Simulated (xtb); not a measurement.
# GePH5O2 (SMILES O[P](O)[GeH3]): GFN2-xTB

Aim: a structure relaxation of GePH5O2. 

The results are computed with xtb 6.7.1.

2 further runs of the same task are left out: 2 set aside as unsound or not needed.

### 1 The molecule

GePH5O2: 9 atoms, total charge 0, spin state singlet. SMILES: `O[P](O)[GeH3]`. All atoms were displaced at random from a relaxed shape. The run starts from this shape.

Bond lengths: O1–P2 1.714 Å, P2–O3 1.671 Å, P2–Ge4 2.316 Å, O1–H5 0.991 Å, O3–H6 0.841 Å, Ge4–H7 1.489 Å, Ge4–H8 1.446 Å, Ge4–H9 1.499 Å. Some angles: O1–P2–O3 92.1°, O1–P2–Ge4 96.5°, O3–P2–Ge4 97.2°, P2–O1–H5 108.4°, P2–O3–H6 116.4°, P2–Ge4–H7 115.6°, P2–Ge4–H8 120.6°, P2–Ge4–H9 113.2°, H7–Ge4–H8 96.7°, H7–Ge4–H9 107.3°.

### 2 A structure relaxation at GFN2-xTB

xtb.inp reads:

```
$opt
   hessian=lindh-d2
$end
```

coord reads:

```
$coord
      0.418782206478      3.167729005449     -1.545304641151  o
      1.688186833434      0.195170914151     -1.756727199975  p
      3.691750059808      0.757440025273      0.619282148301  o
     -1.396243044441     -1.828536792710      0.598419571885  ge
     -0.745629236994      3.416114607270     -2.989792393554  h
      3.161662984589      1.702775519117      1.781312536856  h
     -3.843060430606     -2.267576863245     -0.721043900112  h
     -1.029655073525     -4.396863568689      1.455656033799  h
     -1.978826711402     -0.514591320997      3.038660711137  h
$end
```

Run with:

```bash
$ xtb coord -o normal --input xtb.inp | tee out.txt
```

Output:

```text
* xtb version 6.7.1
[...]
          :  # basis functions                  33          :
[...]
          :  # electrons                        26          :
[...]
          :  Hamiltonian                  GFN2-xTB          :
[...]
          :  net charge                          0          :
          :  unpaired electrons                  0          :
[...]
   *** convergence criteria satisfied after 11 iterations ***
[...]
   *** GEOMETRY OPTIMIZATION CONVERGED AFTER 10 ITERATIONS ***
[...]
   *** convergence criteria satisfied after 3 iterations ***
[...]
         ::                     SUMMARY                     ::
         :::::::::::::::::::::::::::::::::::::::::::::::::::::
         :: total energy             -15.180877030085 Eh    ::
         :: gradient norm              0.000649500264 Eh/a0 ::
         :: HOMO-LUMO gap              4.727210791818 eV    ::
         ::.................................................::
         :: SCC energy               -15.249699494900 Eh    ::
         :: -> isotropic ES            0.044135300990 Eh    ::
         :: -> anisotropic ES         -0.002515775201 Eh    ::
         :: -> anisotropic XC          0.003099880278 Eh    ::
         :: -> dispersion             -0.005262250204 Eh    ::
         :: repulsion energy           0.068822464815 Eh    ::
         :: add. restraining           0.000000000000 Eh    ::
         :: total charge               0.000000000000 e     ::
         :::::::::::::::::::::::::::::::::::::::::::::::::::::
[...]
        13        2.0000           -0.3741640             -10.1815 (HOMO)
        14                         -0.2004422              -5.4543 (LUMO)
[...]
     #   Z          covCN         q      C6AA      α(0)
     1   8 o        1.613    -0.412    21.114     6.202
     2  15 p        2.643     0.151   155.208    22.487
     3   8 o        1.613    -0.382    20.523     6.114
     4  32 ge       3.740     0.089   170.002    23.406
     5   1 h        0.842     0.310     0.685     1.297
     6   1 h        0.868     0.334     0.620     1.233
     7   1 h        0.937    -0.036     3.754     3.029
     8   1 h        0.938    -0.028     3.591     2.963
     9   1 h        0.935    -0.027     3.570     2.954
[...]
     #   Z sym  total        # sym  WBO       # sym  WBO       # sym  WBO
 ---------------------------------------------------------------------------
     1   8 o    2.231 --     2 p    1.270     5 h    0.882
     2  15 p    3.728 --     3 o    1.333     1 o    1.270     4 ge   0.897
     3   8 o    2.263 --     2 p    1.333     6 h    0.854
     4  32 ge   3.531 --     2 p    0.897     7 h    0.864     8 h    0.859
                             9 h    0.848
     5   1 h    0.904 --     1 o    0.882
     6   1 h    0.889 --     3 o    0.854
     7   1 h    0.999 --     4 ge   0.864
     8   1 h    0.999 --     4 ge   0.859
     9   1 h    0.999 --     4 ge   0.848
 ---------------------------------------------------------------------------
[...]
molecular dipole:
                 x           y           z       tot (Debye)
 q only:       -0.368       0.225      -0.187
   full:       -0.381       0.555      -0.127       1.741
molecular quadrupole (traceless):
[...]
          | TOTAL ENERGY              -15.180877030085 Eh   |
          | GRADIENT NORM               0.000649500264 Eh/α |
          | HOMO-LUMO GAP               4.727210791818 eV   |
           -------------------------------------------------
[...]
```

Standard error:

```text
normal termination of xtb
```

Run time: 0.12 s. Hardware: 1 thread of Intel Xeon at 2.70GHz, shared host.

The path in brief:

| step | energy from the first frame kept (eV) |
| --- | --- |
| 0 | 0.0000 |
| 1 | -0.6270 |
| 2 | -0.6746 |
| 3 | -0.6845 |
| 4 | -0.6951 |
| 5 | -0.6961 |
| 6 | -0.6965 |
| 7 | -0.6966 |
| 8 | -0.6968 |
| 9 | -0.6969 |

After the run. Bond lengths: O1–P2 1.659 Å, P2–O3 1.612 Å, P2–Ge4 2.385 Å, O1–H5 0.956 Å, O3–H6 0.963 Å, Ge4–H7 1.503 Å, Ge4–H8 1.501 Å, Ge4–H9 1.513 Å. Some angles: O1–P2–O3 97.4°, O1–P2–Ge4 95.8°, O3–P2–Ge4 99.6°, P2–O1–H5 112.9°, P2–O3–H6 111.9°, P2–Ge4–H7 114.1°, P2–Ge4–H8 116.7°, P2–Ge4–H9 112.3°, H7–Ge4–H8 104.5°, H7–Ge4–H9 103.7°.

### 3 What came out

At GFN2-xTB:

```
                      quantity          value
       total energy at the end   -15.18088 Eh
                 dipole moment         1.74 D
                   HOMO energy      -10.18 eV
                   LUMO energy       -5.45 eV
                 HOMO–LUMO gap        4.73 eV
             dispersion energy  -13.82 kJ/mol
mean polarisability (D4 model)     69.7 bohr³
```

**Reading.** At the final geometry: Bond lengths: O1–P2 1.659 Å, P2–O3 1.612 Å, P2–Ge4 2.385 Å, O1–H5 0.956 Å, O3–H6 0.963 Å, Ge4–H7 1.503 Å, Ge4–H8 1.501 Å, Ge4–H9 1.513 Å. Some angles: O1–P2–O3 97.4°, O1–P2–Ge4 95.8°, O3–P2–Ge4 99.6°, P2–O1–H5 112.9°, P2–O3–H6 111.9°, P2–Ge4–H7 114.1°, P2–Ge4–H8 116.7°, P2–Ge4–H9 112.3°, H7–Ge4–H8 104.5°, H7–Ge4–H9 103.7°. The optimisation took 10 steps and changed the energy by -0.697 eV.
